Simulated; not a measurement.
**LiHg (CsCl type): how the settings move a single-point run**

Question: which choices in the input matter for LiHg (CsCl type)?

Program: an electronic-structure code. Level of theory: reference: DFT, PBE, PAW with the program's default frozen-core files, scalar-relativistic. These are calculated values, not measurements.

## Step 1: Starting point

Symmetry: Pm-3m, No. 221, cubic system. Conventional cell: a = 2.650 Å, b = 2.650 Å, c = 2.650 Å, α = 90.00°, β = 90.00°, γ = 90.00°. Around Li (site symmetry m-3m) lie 8 Hg at 2.29 Å. Hg (site symmetry m-3m) is surrounded by 8 Li at 2.29 Å.

As a file:

```cif
data_structure
_symmetry_space_group_name_H-M 'P 1'
_symmetry_Int_Tables_number 1
_cell_length_a 2.6499
_cell_length_b 2.6499
_cell_length_c 2.6499
_cell_angle_alpha 90.000
_cell_angle_beta 90.000
_cell_angle_gamma 90.000
_cell_volume 18.61
loop_
_atom_site_label
_atom_site_type_symbol
_atom_site_fract_x
_atom_site_fract_y
_atom_site_fract_z
_atom_site_occupancy
Li1 Li 0.00000 0.00000 0.00000 1
Hg1 Hg 0.50000 0.50000 0.50000 1
```

## Step 2: The reference run

The input, input.yaml:

```yaml
crystal:
  lattice:
    - [2.6499475187, 0.0, 0.0]
    - [0.0, 2.6499475187, 0.0]
    - [0.0, 0.0, 2.6499475187]
  atoms:
    - { symbol: Li, position: [0.0, 0.0, 0.0] }
    - { symbol: Hg, position: [0.5, 0.5, 0.5] }
kpoints:
  mp_grid: { grid: [12, 12, 12] }
  band_path:
    path:
      - [0.0, 0.0, 0.0]
      - [0.0, 0.5, 0.0]
      - [0.5, 0.5, 0.0]
      - [0.0, 0.0, 0.0]
      - [0.5, 0.5, 0.5]
      - [0.0, 0.5, 0.0]
      - [0.5, 0.5, 0.5]
      - [0.5, 0.5, 0.0]
    npoints: 14
scf:
  occupations: { method: fermi_dirac, width: 0.05 }
hamiltonian:
  xc: pbe
  pseudopotentials: { kind: paw }
output:
  forces: true
  stress: true
  eigenvalues: true
  populations: true
  bader: true
  write_density: true
  write_potential: true
  elf: true
  volumetric_format: npy
```

The run is started by

```
> dft run input.yaml --threads 1 --pin off --max-ram 2048MiB --backend cpu --events-out ev --progress --plain --runs-dir out
```

Excerpt of the output:

```text
[...]
Basis set: ecut = 420 eV, 365 PW (Γ), exchange–correlation on 36×36×36 points (8 copies of the dense FFT grid, shifted against one another)
[...]
k-points: 84 of 1728
[...]
SCF iter   1: F=—  HF=-14015.061670 eV  |F-HF|=—  |Δ(HF+E_count)|=         —  Δρ=5.39e-3  dr2=2.94e-3  ethr=1.77e-3  ⟨swp⟩=4.5  Hψ=6164  notcnv=0
preconditioner: auto → none  [metal: Δε(μ)=0.113 eV  Ē_g=18.521 eV  σ=0.050 eV  W_gap=0.50  n_scr=6 (ndim 8)  ℏωp=31.0 eV  f_vac=0.000  D(μ)=0.34/eV (n_scr^D=0)  sad-step TF]
SCF iter   2: F=—  HF=-14015.060847 eV  |F-HF|=—  |Δ(HF+E_count)|=   8.23e-4  Δρ=2.49e-3  dr2=3.90e-4  ethr=1.28e-5  ⟨swp⟩=2.5  Hψ=2734  notcnv=0
[...]
SCF iter   5: F=-14015.060832 eV  HF=-14015.060832 eV  |F-HF|=8.95e-10  |Δ(HF+E_count)|=   8.29e-9  Δρ=6.02e-6  dr2=3.85e-9  ethr=1.62e-9  ⟨swp⟩=2.0  Hψ=2185  notcnv=0
SCF iter   6: F=-14015.060832 eV  HF=-14015.060832 eV  |F-HF|=7.28e-12  |Δ(HF+E_count)|=   1.93e-9  Δρ=2.17e-7  dr2=5.97e-12  ethr=1.67e-11  ⟨swp⟩=5.2  Hψ=6608  notcnv=0
[...]
SCF converged after 6 iterations
Free energy (F): -14015.060832 eV
[...]
E sigma→0 (E₀):  -14015.059372 eV
[...]
Fermi energy:    25.197856 eV
[...]
  P = ⅓ Tr σ = 134.4620 GPa (1344.620 kbar)
[...]
```

Run time: 11 s. Hardware: 1 thread of Arm Neoverse V1, shared host; peak memory 0.29 GiB.

## Step 3: Changed: lower_state_search standard, scf.algorithm density_mixing, dr2_threshold 1.0e-06

input.yaml: that of step 2 with these lines changed.

```diff
@@ -23,2 +23,5 @@
   occupations: { method: fermi_dirac, width: 0.05 }
+  lower_state_search: standard
+  algorithm: density_mixing
+  convergence: { dr2_threshold: 1.0e-06 }
 hamiltonian:
@@ -31,3 +34,2 @@
   populations: true
-  bader: true
   write_density: true
```

The run is started by

```
> dft run input.yaml --threads 1 --pin off --max-ram 2048MiB --backend cpu --events-out ev --progress --plain --runs-dir out
```

The log of the run (excerpt; [...] marks lines left out):

```text
Warning: scf.convergence.dr2_threshold = 1e-6 eV is looser than this run's default, which is 1e-7 eV or tighter. The error in the forces grows as the threshold's square root, so leave the key out unless less accurate forces are enough
Warning: output.stress: scf.convergence.dr2_threshold = 1e-6 eV is looser than the 2e-10 eV advised for a printed stress (1e-10 eV for each atom of the cell: 2). What an SCF threshold leaves in a stress goes as its square root, and in the free energy as the threshold itself, and one [...]
Pseudopotentials: kind: paw
Pseudopotential: Li, paw, valence charge 3, recommended cutoff 420 eV (normal)
Pseudopotential: Hg, paw, valence charge 20, recommended cutoff 420 eV (normal)
Functional definition: PBE
[...]
Crystal: 2 atoms, lattice volume = 18.609 Å³
Basis set: ecut = 420 eV, 365 PW (Γ), exchange–correlation on 36×36×36 points (8 copies of the dense FFT grid, shifted against one another)
Bands: 16, of which v1, the nominal top of the filled ones, is band 12 counted from 1 (11 counted from 0)
Symmetry: 48 space group operations
Space group: Pm-3m (ITA 221), of the structure as read, at distance tolerance 2.6e-5 Å
k-points: 84 of 1728
[...]
SCF iter   1: F=—  HF=-14015.061670 eV  |F-HF|=—  |Δ(HF+E_count)|=         —  Δρ=5.39e-3  dr2=2.94e-3  ethr=1.77e-3  ⟨swp⟩=4.5  Hψ=6164  notcnv=0
[...]
SCF iter   6: F=-14015.060832 eV  HF=-14015.060832 eV  |F-HF|=1.82e-12  |Δ(HF+E_count)|=   1.80e-9  Δρ=2.19e-7  dr2=6.72e-12  ethr=1.54e-11  ⟨swp⟩=5.1  Hψ=6594  notcnv=0
[...]
NSCF: frozen V_eff on 99 k-points
SCF converged after 6 iterations
Free energy (F): -14015.060832 eV
[...]
E sigma→0 (E₀):  -14015.059372 eV
Entropy (-TS):   -0.002920 eV (-1.460 meV/atom)
Fermi energy:    25.197856 eV
[...]
--- Forces (eV/Å), atoms counted from 1 ---
  atom   1  Li     0.00000000     0.00000000     0.00000000
  atom   2  Hg     0.00000000     0.00000000    -0.00000000
[...]
--- Stress (GPa, compression-positive) ---
      134.462015       0.000000       0.000000
       -0.000000     134.462015      -0.000000
        0.000000       0.000000     134.462015
  P = ⅓ Tr σ = 134.4620 GPa (1344.620 kbar)
--- Band table (eV; the first three rows and the last of 84) ---
  k-point 0: bands = ["-92.3583", "-40.7435", "-40.7435", "-40.7435", "-21.9586", "12.0935", "12.8520", "12.8520", "17.0752", "17.0752", "17.0752", "31.1797", "31.1797", "31.1797", "40.0497", "40.0497"]
[...]
--- Löwdin populations: 2 sites ---
  site symbol       q [e]
     0     Li      3.0095
     1     Hg     19.3114
  spilling = 0.029527 (of n_electrons = 23.000000)
```

It took 2.7 s on 1 thread of Arm Neoverse V1, shared host; peak memory 0.28 GiB.

The changed input (search for lower states, solver and convergence setting) leaves the energy the same to the digits printed.

## Step 4: All runs together

```csv
run,ending,energy change,pressure (GPa),gap (eV),force (eV/Å),cycles,time
reference,converged,0,134.5,0.00,0.00,6,11 s
"1: lower_state_search standard, scf.algorithm density_mixing, dr2_threshold 1.0e-06",converged,0.0 meV/atom,134.5,0.00,0.00,6,2.7 s
```

Times don't compare one to one where runs were asked for different outputs or read a saved state (see the inputs); cycles may leave out searches for a lower state.

Residual by cycle in the longest SCF loop of each run; runs are numbered as in the table. The quantity is the density residual dr2, in eV.

```csv
cycle,reference,run 1
1,0.00294,0.00294
2,3.9e-4,3.9e-4
3,1.6e-5,1.6e-5
4,3.7e-7,3.5e-7
5,3.8e-9,3.5e-9
6,6.0e-12,6.7e-12
```

**Reading.** The changed input (search for lower states, solver and convergence setting) leaves the energy the same to the digits printed. The structure is not at rest: the sound run finds 134 GPa, so these are no properties of the relaxed crystal. 
